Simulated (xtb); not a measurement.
# C5H10S (SMILES C[C@@H]1CC[C@H]1S) at GFN2-xTB

What is the electronic atomisation energy of C5H10S at GFN2-xTB? 

The calculation is run with xtb 6.7.1.

8 further runs of the same task are left out: 8 set aside as unsound or not needed.

### Step 1. The molecule

C5H10S: 16 atoms, total charge 0, spin state singlet. SMILES: `C[C@@H]1CC[C@H]1S`. Geometry: relaxed at GFN2-xTB. This is one conformer, not always the lowest.

Bond lengths: C1–C2 1.516 Å, C2–C3 1.542 Å, C3–C4 1.536 Å, C2–C5 1.539 Å, C4–C5 1.533 Å, C5–S6 1.817 Å, C1–H7 1.088 Å, C1–H8 1.088 Å, C1–H9 1.088 Å, C2–H10 1.092 Å, C3–H11 1.087 Å, C3–H12 1.087 Å, C4–H13 1.088 Å, C4–H14 1.088 Å, C5–H15 1.089 Å, S6–H16 1.332 Å. Some angles: C1–C2–C3 117.5°, C1–C2–C5 116.7°, C3–C2–C5 88.5°, C2–C3–C4 89.9°, C3–C4–C5 88.9°, C2–C5–C4 90.1°, C2–C5–S6 118.0°, C4–C5–S6 118.0°, C1–C2–H10 109.8°, C3–C2–H10 111.6°.

### Step 2. Energy and forces at GFN2-xTB

File input.xyz:

```xyz
16

C      1.65729000     0.95807000     0.27411000
C      0.30885000     0.29637000     0.47577000
C      0.24848000    -1.24185000     0.38496000
C     -0.95992000    -1.13599000    -0.55780000
C     -0.67801000     0.36416000    -0.70318000
S     -2.07985000     1.51275000    -0.57870000
H      2.31507000     0.73897000     1.11266000
H      2.12779000     0.59644000    -0.63808000
H      1.54009000     2.03709000     0.19820000
H     -0.14840000     0.66284000     1.39758000
H      1.12589000    -1.65883000    -0.10325000
H      0.07753000    -1.76777000     1.32090000
H     -0.91350000    -1.71706000    -1.47609000
H     -1.90622000    -1.33871000    -0.06007000
H     -0.19620000     0.62502000    -1.64475000
H     -2.51886000     1.06848000     0.59775000
```

The run is started by

```bash
$ xtb input.xyz --grad --gfn 2 -c 0 -P 1 | tee input.out
```

Log:

```text
* xtb version 6.7.1
[...]
          :  # basis functions                  40          :
[...]
          :  # electrons                        36          :
[...]
          :  Hamiltonian                  GFN2-xTB          :
[...]
          :  net charge                          0          :
          :  unpaired electrons                  0          :
[...]
   *** convergence criteria satisfied after 11 iterations ***
[...]
         ::                     SUMMARY                     ::
         :::::::::::::::::::::::::::::::::::::::::::::::::::::
         :: total energy             -19.039343580474 Eh    ::
         :: gradient norm              0.000911965264 Eh/a0 ::
         :: HOMO-LUMO gap              4.538079389933 eV    ::
         ::.................................................::
         :: SCC energy               -19.275472777039 Eh    ::
         :: -> isotropic ES            0.006250843523 Eh    ::
         :: -> anisotropic ES          0.002840447918 Eh    ::
         :: -> anisotropic XC          0.011893404325 Eh    ::
         :: -> dispersion             -0.010664221847 Eh    ::
         :: repulsion energy           0.236129196565 Eh    ::
         :: add. restraining           0.000000000000 Eh    ::
         :: total charge               0.000000000000 e     ::
         :::::::::::::::::::::::::::::::::::::::::::::::::::::
[...]
        18        2.0000           -0.3667491              -9.9798 (HOMO)
        19                         -0.1999778              -5.4417 (LUMO)
[...]
          | TOTAL ENERGY              -19.039343580474 Eh   |
          | GRADIENT NORM               0.000911965264 Eh/α |
          | HOMO-LUMO GAP               4.538079389933 eV   |
           -------------------------------------------------
[...]
```

Standard error:

```text
normal termination of xtb
```

Wall time 0.043 s (1 thread of AMD EPYC 9R14 (Zen 4), shared host).

### Step 3. The C atom: the energy at GFN2-xTB

File struc.tmol:

```
$coord
      0.000000000000      0.000000000000      0.000000000000  c
$end
```

The run is started by

```bash
$ xtb struc.tmol --scc --json --uhf 2 -P 1 > run.log 2> xtb.err
```

Log:

```text
* xtb version 6.7.1
[...]
          :  # basis functions                   4          :
[...]
          :  # electrons                         4          :
[...]
          :  Hamiltonian                  GFN2-xTB          :
[...]
          :  net charge                          0          :
          :  unpaired electrons                  2          :
[...]
   *** convergence criteria satisfied after 45 iterations ***
[...]
         ::                     SUMMARY                     ::
         :::::::::::::::::::::::::::::::::::::::::::::::::::::
         :: total energy              -1.793296371365 Eh    ::
         :: gradient norm              0.000000000000 Eh/a0 ::
         :: HOMO-LUMO gap              0.000000000000 eV    ::
         ::.................................................::
         :: SCC energy                -1.793296371365 Eh    ::
         :: -> isotropic ES           -0.025000000000 Eh    ::
         :: -> anisotropic ES          0.000000000000 Eh    ::
         :: -> anisotropic XC          0.000000000000 Eh    ::
         :: -> dispersion              0.000000000000 Eh    ::
         :: repulsion energy           0.000000000000 Eh    ::
         :: add. restraining           0.000000000000 Eh    ::
         :: total charge               0.000000000000 e     ::
         :::::::::::::::::::::::::::::::::::::::::::::::::::::
[...]
         3        0.6667           -0.4732266             -12.8772 (HOMO)
         4        0.6667           -0.4732266             -12.8772 (LUMO)
[...]
          | TOTAL ENERGY               -1.793296371365 Eh   |
          | GRADIENT NORM               0.000000000000 Eh/α |
          | HOMO-LUMO GAP               0.000000000000 eV   |
           -------------------------------------------------
[...]
```

Standard error:

```text
normal termination of xtb
```

Run time: 0.034 s. Hardware: 1 thread of AMD EPYC 9R14 (Zen 4), shared host.

### Step 4. The H atom: a single-point energy at GFN2-xTB

File input.inp:

```
$chrg 0
$spin 1
$end
```

File in.coord:

```
$coord angs
     0.0000000     0.0000000     0.0000000  H
$end
```

Run the same way, it converges to -0.39348 Eh (log not shown).

### Step 5. The S atom: the energy at GFN2-xTB

File geom.xyz:

```xyz
1

S      0.00000000     0.00000000     0.00000000
```

Run the same way, it converges to -3.14646 Eh (log not shown).

### Step 6. Summary of results

Level: GFN2-xTB.

| quantity | value |
| --- | --- |
| molecule: total energy | -19.03934 Eh |
| molecule: dipole moment | 2.67 D |
| molecule: HOMO energy | -9.98 eV |
| molecule: LUMO energy | -5.44 eV |
| molecule: HOMO–LUMO gap | 4.54 eV |
| molecule: dispersion energy | -28.00 kJ/mol |
| molecule: largest force on an atom | 0.018 eV/Å |
| molecule: mean polarisability (D4 model) | 77.6 bohr³ |
| C atom: total energy | -1.79330 Eh |
| C atom: dipole moment | 0.00 D |
| C atom: HOMO energy (partly filled) | -12.88 eV |
| C atom: LUMO energy | -12.88 eV |
| C atom: mean polarisability (D4 model) | 12.3 bohr³ |
| H atom: total energy | -0.39348 Eh |
| H atom: dipole moment | 0.00 D |
| H atom: HOMO energy (partly filled) | -10.71 eV |
| H atom: mean polarisability (D4 model) | 5.0 bohr³ |
| S atom: total energy | -3.14646 Eh |
| S atom: dipole moment | 0.00 D |
| S atom: HOMO energy (partly filled) | -11.38 eV |
| S atom: LUMO energy | -0.42 eV |
| S atom: mean polarisability (D4 model) | 19.6 bohr³ |
| electronic atomisation energy | 81.405 eV |

**Reading.** The method runs without spin polarisation, so open shells lack the exchange term that lowers high spin: such energies come out too high. Taking the molecule apart into free atoms costs 81.40 eV (7854 kJ/mol), before zero-point energy and without spin-orbit coupling. Tight-binding and semi-empirical models aren't fitted to free atoms, so this value can be far from the true one.
